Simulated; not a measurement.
# WH+ (singlet): inputs that go wrong at distance W1–H2 = 2.011 Å

1 input is run for WH+ (singlet) as typed; the log has to tell whether the result can be used and what must change.

The runs use an electronic-structure code, Gaussian basis; the settings change from run to run.

32 further runs of the same task are left out: 8 for a known fault of the program, 21 that didn't finish, 3 set aside as unsound or not needed.

## Step 1: The system

The geometry derives from a PBE0/def2-TZVP stationary point (not a proven minimum). One bond is set to the value named and the two fragments are kept rigid. No spin-orbit coupling is included. Elements past krypton take def2 core potentials.

2 atoms, charge 1, spin multiplicity 1.

Atoms are counted from 1 here; the program's logs count them from 0.

Bond lengths: W1–H2 2.011 Å.

## Step 2: Attempt 1

The input, in.yaml:

```yaml
crystal:
  periodic: [false, false, false]
  atoms:
    - {symbol: W, position_ang: [0.000000, 0.000000, 0.000000]}
    - {symbol: H, position_ang: [0.000000, 0.000000, 2.011000]}
basis:
  gaussian: {orbitals: def2-SVP}
total_charge: 1
magnetization: {spin_polarized: false}
hamiltonian: {pseudopotentials: {relativity: none}}
correlation: {method: fic_mrcisd_q, electrons: valence}
output: {forces: true}
```

Command:

```
dft run in.yaml --threads 1 --pin off --events-out ev --progress --plain --max-ram 2393MiB
```

Output:

```text
Error: this correlation method needs an active space: name one as the reference
```

Run time: 0.03 s. Hardware: 1 thread of Arm Neoverse V1, shared host.

Diagnosis: The run was refused. This method needs an active space and has none. To mend it, add an active_space block.

## Step 3: How the runs ended

| attempt | level | ended | cause | time |
| --- | --- | --- | --- | --- |
| 1 | 'fic_mrcisd_q'/def2-SVP | refused | this method needs an active space and has none | 0.03 s |

1 refused.
